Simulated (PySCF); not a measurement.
# CH₄ClGa: NMR shifts at several levels of theory, part 2 of 2

PySCF 2.14.0. Atoms count from 0. The steps go on from the part before.

### Step 7. Nuclear shieldings: OPBE/pcSseg-2

The job: settings as JSON, then the geometry in Å.

```
{"job": {"kind": "nmr", "xc": "OPBE", "basis": "pcSseg-2", "pop": false}, "charge": 0, "multiplicity": 1}
C     -0.914516    -0.258300     0.054881
Ga     0.881430     0.486904    -0.104018
Cl     2.467633    -0.985320    -0.093975
H     -1.672002     0.383602    -0.416567
H     -1.165499    -0.358430     1.123472
H     -0.944335    -1.261717    -0.393443
H      1.383903     1.960655    -0.221664
```

With the program's defaults for keys left out, this is: GIAO OPBE/pcSseg-2 NMR shielding, non-relativistic, gas phase.

Log:

```text
coarse grid: 28800 points
cycle   1  E = -2426.0741971731  dE = -5.361e-01  |g| = 1.174e+00  |ddm| = 1.895e+00
cycle   2  E = -2425.7967803650  dE =  2.774e-01  |g| = 1.906e+00  |ddm| = 1.341e+00
cycle   3  E = -2426.2010485997  dE = -4.043e-01  |g| = 1.497e-01  |ddm| = 9.486e-01
cycle   4  E = -2426.2033431835  dE = -2.295e-03  |g| = 7.693e-02  |ddm| = 1.633e-01
cycle   5  E = -2426.2049007871  dE = -1.558e-03  |g| = 1.584e-02  |ddm| = 6.699e-02
cycle   6  E = -2426.2049770737  dE = -7.629e-05  |g| = 4.404e-03  |ddm| = 1.894e-02
cycle   7  E = -2426.2049811905  dE = -4.117e-06  |g| = 1.312e-03  |ddm| = 3.829e-03
final grid: 57736 points
cycle   8  E = -2426.2049628432  dE =  9.986e-08  |g| = 1.639e-03  |ddm| = 2.999e-03
cycle   9  E = -2426.2049619765  dE =  8.667e-07  |g| = 2.546e-03  |ddm| = 3.344e-03
cycle  10  E = -2426.2049635331  dE = -1.557e-06  |g| = 4.854e-04  |ddm| = 2.024e-03
cycle  11  E = -2426.2049635515  dE = -1.845e-08  |g| = 4.606e-05  |ddm| = 1.650e-04
cycle  12  E = -2426.2049635522  dE = -6.903e-10  |g| = 5.454e-06  |ddm| = 5.994e-05
converged SCF energy = -2426.2049635522

GIAO shielding tensors (ppm)
atom      isotropic    diamagn.    paramagn.     s11        s22        s33       span
  0 C      183.099     242.517     -59.418    171.503    180.812    196.981     25.479
  1 Ga    1204.202    2640.531   -1436.329    993.187   1188.254   1431.164    437.977
  2 Cl     833.991    1148.883    -314.892    583.085    920.024    998.864    415.779
  3 H       30.805      28.202       2.602     26.243     27.644     38.526     12.282
  4 H       31.012      28.230       2.782     26.784     28.111     38.141     11.357
  5 H       30.712      28.257       2.455     25.740     29.187     37.209     11.469
  6 H       24.970      27.724      -2.754     19.184     19.527     36.200     17.016
```

It took 15 s on 1 thread of Arm Neoverse V2, shared host; peak memory 0.73 GiB.

In short: δ C0 1.3, Ga1 491, Cl2 110, H6 6.23, H3 0.36 ppm (means over like atoms).

### Step 8. Nuclear shieldings: KT2/pcSseg-2

The job, as its differences from that of step 7:

```diff
@@ -1,2 +1,2 @@
-{"job": {"kind": "nmr", "xc": "OPBE", "basis": "pcSseg-2", "pop": false}, "charge": 0, "multiplicity": 1}
+{"job": {"kind": "nmr", "xc": "KT2", "basis": "pcSseg-2", "pop": false}, "charge": 0, "multiplicity": 1}
 C     -0.914516    -0.258300     0.054881
```

Method: GIAO KT2/pcSseg-2 NMR shielding, non-relativistic, gas phase.

Log:

```text
coarse grid: 28800 points
cycle   1  E = -2437.8497259254  dE = -5.059e-01  |g| = 8.705e-01  |ddm| = 1.780e+00
cycle   2  E = -2437.6069350787  dE =  2.428e-01  |g| = 1.480e+00  |ddm| = 1.266e+00
cycle   3  E = -2437.9480331770  dE = -3.411e-01  |g| = 1.468e-01  |ddm| = 9.215e-01
cycle   4  E = -2437.9506569800  dE = -2.624e-03  |g| = 8.507e-02  |ddm| = 1.702e-01
cycle   5  E = -2437.9525047680  dE = -1.848e-03  |g| = 1.802e-02  |ddm| = 7.011e-02
cycle   6  E = -2437.9526112082  dE = -1.064e-04  |g| = 3.107e-03  |ddm| = 2.133e-02
cycle   7  E = -2437.9526129973  dE = -1.789e-06  |g| = 8.867e-04  |ddm| = 2.797e-03
final grid: 57736 points
cycle   8  E = -2437.9525702447  dE = -8.804e-08  |g| = 1.086e-03  |ddm| = 2.454e-03
cycle   9  E = -2437.9525699022  dE =  3.425e-07  |g| = 1.790e-03  |ddm| = 2.375e-03
cycle  10  E = -2437.9525705596  dE = -6.575e-07  |g| = 3.436e-04  |ddm| = 1.303e-03
cycle  11  E = -2437.9525705752  dE = -1.558e-08  |g| = 2.754e-05  |ddm| = 2.122e-04
cycle  12  E = -2437.9525705755  dE = -2.578e-10  |g| = 4.295e-06  |ddm| = 3.814e-05
converged SCF energy = -2437.9525705755

GIAO shielding tensors (ppm)
atom      isotropic    diamagn.    paramagn.     s11        s22        s33       span
  0 C      177.753     242.042     -64.288    162.305    175.882    195.073     32.768
  1 Ga    1163.465    2643.183   -1479.718    917.000   1201.490   1371.904    454.903
  2 Cl     773.183    1150.181    -376.998    476.136    856.938    986.475    510.339
  3 H       30.583      28.865       1.718     26.145     27.553     38.050     11.905
  4 H       30.891      28.788       2.103     26.833     28.050     37.790     10.957
  5 H       30.566      28.960       1.606     25.799     29.113     36.786     10.987
  6 H       24.557      27.237      -2.680     18.902     19.149     35.619     16.717
```

It took 15 s on 1 thread of Arm Neoverse V2, shared host; peak memory 0.73 GiB.

Key values: δ C0 4.5, Ga1 556, Cl2 169, H6 6.62, H3 0.50 ppm (means over like atoms).

### Step 9. Shielding tensors: KT3/pcSseg-2

The job, as its differences from that of step 8:

```diff
@@ -1,2 +1,2 @@
-{"job": {"kind": "nmr", "xc": "KT2", "basis": "pcSseg-2", "pop": false}, "charge": 0, "multiplicity": 1}
+{"job": {"kind": "nmr", "xc": "KT3", "basis": "pcSseg-2", "pop": false}, "charge": 0, "multiplicity": 1}
 C     -0.914516    -0.258300     0.054881
```

Level: GIAO KT3/pcSseg-2 NMR shielding, non-relativistic, gas phase.

Log:

```text
coarse grid: 28800 points
cycle   1  E = -2436.9619732668  dE = -5.221e-01  |g| = 8.288e-01  |ddm| = 1.809e+00
cycle   2  E = -2436.7428331537  dE =  2.191e-01  |g| = 1.368e+00  |ddm| = 1.298e+00
cycle   3  E = -2437.0615919836  dE = -3.188e-01  |g| = 1.462e-01  |ddm| = 9.118e-01
cycle   4  E = -2437.0639062112  dE = -2.314e-03  |g| = 7.980e-02  |ddm| = 1.493e-01
cycle   5  E = -2437.0653710955  dE = -1.465e-03  |g| = 1.681e-02  |ddm| = 6.149e-02
cycle   6  E = -2437.0654644680  dE = -9.337e-05  |g| = 3.192e-03  |ddm| = 2.008e-02
cycle   7  E = -2437.0654665828  dE = -2.115e-06  |g| = 9.577e-04  |ddm| = 3.204e-03
final grid: 57736 points
cycle   8  E = -2437.0654384335  dE = -9.705e-08  |g| = 1.261e-03  |ddm| = 2.815e-03
cycle   9  E = -2437.0654382108  dE =  2.227e-07  |g| = 1.924e-03  |ddm| = 2.560e-03
cycle  10  E = -2437.0654387807  dE = -5.699e-07  |g| = 2.218e-04  |ddm| = 1.262e-03
cycle  11  E = -2437.0654387896  dE = -8.831e-09  |g| = 3.187e-05  |ddm| = 1.839e-04
cycle  12  E = -2437.0654387898  dE = -2.151e-10  |g| = 6.123e-06  |ddm| = 2.808e-05
converged SCF energy = -2437.0654387898

GIAO shielding tensors (ppm)
atom      isotropic    diamagn.    paramagn.     s11        s22        s33       span
  0 C      178.808     241.235     -62.427    166.497    176.089    193.839     27.342
  1 Ga    1222.463    2642.856   -1420.392   1005.582   1224.915   1436.894    431.312
  2 Cl     812.321    1150.450    -338.129    546.137    901.395    989.431    443.294
  3 H       30.886      28.831       2.055     26.476     27.827     38.354     11.877
  4 H       31.116      28.812       2.303     27.083     28.324     37.940     10.857
  5 H       30.830      28.909       1.922     26.063     29.384     37.044     10.980
  6 H       25.161      27.719      -2.558     19.424     19.781     36.278     16.855
```

Wall time 15 s (1 thread of Arm Neoverse V2, shared host); peak memory 0.73 GiB.

Key values: δ C0 2.5, Ga1 496, Cl2 125, H6 6.19, H3 0.41 ppm (means over like atoms).

### Step 10. Nuclear shieldings: B97-D/pcSseg-2

The job, as its differences from that of step 9:

```diff
@@ -1,2 +1,2 @@
-{"job": {"kind": "nmr", "xc": "KT3", "basis": "pcSseg-2", "pop": false}, "charge": 0, "multiplicity": 1}
+{"job": {"kind": "nmr", "xc": "B97-D", "basis": "pcSseg-2", "pop": false}, "charge": 0, "multiplicity": 1}
 C     -0.914516    -0.258300     0.054881
```

Level: GIAO B97-D/pcSseg-2 NMR shielding, non-relativistic, gas phase.

Log:

```text
coarse grid: 28800 points
cycle   1  E = -2426.5286161127  dE = -5.104e-01  |g| = 1.101e+00  |ddm| = 1.845e+00
cycle   2  E = -2426.2118295449  dE =  3.168e-01  |g| = 1.858e+00  |ddm| = 1.384e+00
cycle   3  E = -2426.6518247906  dE = -4.400e-01  |g| = 1.626e-01  |ddm| = 1.025e+00
cycle   4  E = -2426.6550355194  dE = -3.211e-03  |g| = 9.503e-02  |ddm| = 2.016e-01
cycle   5  E = -2426.6574758781  dE = -2.440e-03  |g| = 1.963e-02  |ddm| = 8.281e-02
cycle   6  E = -2426.6575963423  dE = -1.205e-04  |g| = 4.525e-03  |ddm| = 2.295e-02
cycle   7  E = -2426.6576000879  dE = -3.746e-06  |g| = 1.835e-03  |ddm| = 4.018e-03
final grid: 57736 points
cycle   8  E = -2426.6575753356  dE =  6.607e-07  |g| = 2.503e-03  |ddm| = 3.706e-03
cycle   9  E = -2426.6575727381  dE =  2.597e-06  |g| = 4.007e-03  |ddm| = 5.318e-03
cycle  10  E = -2426.6575769023  dE = -4.164e-06  |g| = 6.449e-04  |ddm| = 3.432e-03
cycle  11  E = -2426.6575769356  dE = -3.324e-08  |g| = 5.852e-05  |ddm| = 2.192e-04
cycle  12  E = -2426.6575769367  dE = -1.132e-09  |g| = 7.296e-06  |ddm| = 7.842e-05
cycle  13  E = -2426.6575769367  dE = -1.319e-11  |g| = 3.791e-06  |ddm| = 9.255e-06
converged SCF energy = -2426.6575769367

GIAO shielding tensors (ppm)
atom      isotropic    diamagn.    paramagn.     s11        s22        s33       span
  0 C      174.434     242.248     -67.814    160.378    171.629    191.295     30.917
  1 Ga    1136.203    2640.983   -1504.780    889.891   1166.556   1352.162    462.271
  2 Cl     776.412    1149.627    -373.214    483.632    870.720    974.886    491.254
  3 H       30.811      28.843       1.968     26.535     27.854     38.046     11.511
  4 H       31.057      28.806       2.250     27.140     28.341     37.689     10.549
  5 H       30.763      28.932       1.831     26.123     29.409     36.758     10.635
  6 H       24.821      27.487      -2.667     19.148     19.390     35.924     16.777
```

It took 16 s on 1 thread of Arm Neoverse V2, shared host; peak memory 0.73 GiB.

Key values: δ C0 4.6, Ga1 544, Cl2 150, H6 6.58, H3 0.52 ppm (means over like atoms).

### Step 11. Shielding tensors: B3LYP/pcSseg-2

The job, as its differences from that of step 10:

```diff
@@ -1,2 +1,2 @@
-{"job": {"kind": "nmr", "xc": "B97-D", "basis": "pcSseg-2", "pop": false}, "charge": 0, "multiplicity": 1}
+{"job": {"kind": "nmr", "xc": "B3LYP", "basis": "pcSseg-2", "pop": false}, "charge": 0, "multiplicity": 1}
 C     -0.914516    -0.258300     0.054881
```

Level: GIAO B3LYP/pcSseg-2 NMR shielding, non-relativistic, gas phase.

Log:

```text
coarse grid: 28800 points
cycle   1  E = -2425.6479718881  dE = -5.141e-01  |g| = 1.267e+00  |ddm| = 1.807e+00
cycle   2  E = -2425.4685631642  dE =  1.794e-01  |g| = 1.852e+00  |ddm| = 1.117e+00
cycle   3  E = -2425.7771041890  dE = -3.085e-01  |g| = 9.894e-02  |ddm| = 7.231e-01
cycle   4  E = -2425.7777504202  dE = -6.462e-04  |g| = 4.258e-02  |ddm| = 6.927e-02
cycle   5  E = -2425.7781881699  dE = -4.377e-04  |g| = 7.543e-03  |ddm| = 3.104e-02
cycle   6  E = -2425.7782037638  dE = -1.559e-05  |g| = 2.286e-03  |ddm| = 7.816e-03
cycle   7  E = -2425.7782048639  dE = -1.100e-06  |g| = 2.714e-04  |ddm| = 1.794e-03
final grid: 57736 points
cycle   8  E = -2425.7781749005  dE = -8.024e-08  |g| = 3.428e-04  |ddm| = 1.282e-03
cycle   9  E = -2425.7781748893  dE =  1.126e-08  |g| = 5.436e-04  |ddm| = 4.229e-04
cycle  10  E = -2425.7781749169  dE = -2.762e-08  |g| = 4.273e-05  |ddm| = 2.011e-04
cycle  11  E = -2425.7781749173  dE = -4.011e-10  |g| = 8.338e-06  |ddm| = 4.182e-05
converged SCF energy = -2425.7781749173

GIAO shielding tensors (ppm)
atom      isotropic    diamagn.    paramagn.     s11        s22        s33       span
  0 C      176.020     240.145     -64.125    162.085    173.936    192.039     29.954
  1 Ga    1152.216    2638.215   -1485.999    894.668   1185.467   1376.513    481.845
  2 Cl     794.905    1148.893    -353.988    505.011    883.611    996.093    491.082
  3 H       30.853      28.926       1.927     26.446     27.798     38.315     11.869
  4 H       31.111      28.835       2.276     27.081     28.293     37.959     10.879
  5 H       30.807      28.984       1.823     26.018     29.394     37.010     10.992
  6 H       25.013      27.394      -2.382     19.233     19.619     36.186     16.953
```

Wall time 11 s (1 thread of Arm Neoverse V2, shared host); peak memory 0.86 GiB.

Key values: δ C0 3.2, Ga1 542, Cl2 132, H6 6.38, H3 0.47 ppm (means over like atoms).

### Step 12. Comparing the runs: NMR shifts

Shifts (ppm), means over like atoms, with basis size and wall time:

| run | C0 | H6 | H3 | Ga1 | Cl2 | functions | time |
| --- | --- | --- | --- | --- | --- | --- | --- |
| HF/pcSseg-2 | -3.7 | 5.37 | 0.22 | 400 | 1 | 198 | 7 s |
| LDA/pcSseg-2 | 6.3 | 7.11 | 0.57 | 650 | 225 | 198 | 14 s |
| PBE/pcSseg-2 | 4.3 | 6.67 | 0.50 | 571 | 170 | 198 | 16 s |
| BLYP/pcSseg-2 | 5.4 | 6.71 | 0.55 | 578 | 180 | 198 | 16 s |
| BP86/pcSseg-2 | 5.2 | 6.76 | 0.54 | 576 | 174 | 198 | 16 s |
| OPBE/pcSseg-2 | 1.3 | 6.23 | 0.36 | 491 | 110 | 198 | 15 s |
| KT2/pcSseg-2 | 4.5 | 6.62 | 0.50 | 556 | 169 | 198 | 15 s |
| KT3/pcSseg-2 | 2.5 | 6.19 | 0.41 | 496 | 125 | 198 | 15 s |
| B97-D/pcSseg-2 | 4.6 | 6.58 | 0.52 | 544 | 150 | 198 | 16 s |
| B3LYP/pcSseg-2 | 3.2 | 6.38 | 0.47 | 542 | 132 | 198 | 11 s |

### Step 13. Results

What follows sums up all 2 parts.

| quantity | value |
| --- | --- |
| 13C shifts against TMS (HF/pcSseg-2) | -3.7 ppm |
| 1H shifts against TMS (HF/pcSseg-2, means over atoms taken as alike) | 5.37, 0.22 ppm |
| 71Ga shifts against GaH4- (HF/pcSseg-2) | 400 ppm |
| 35Cl shifts against HCl (HF/pcSseg-2) | 1 ppm |
| range of the shift of Ga1 | 400 to 650 ppm |

What this shows: Single values in the summary come from the first run of each kind that ended normally (HF/pcSseg-2), which need not be the best level. At HF/pcSseg-2: The largest span, 477 ppm, is at Ga1, where the paramagnetic term is -1208 ppm. Across the 10 runs the shift of Ga1 moves most, between 400 (HF/pcSseg-2) and 650 ppm (LDA/pcSseg-2). Spin-orbit coupling is left out, which matters for shieldings and couplings at and beside the heavy atoms.
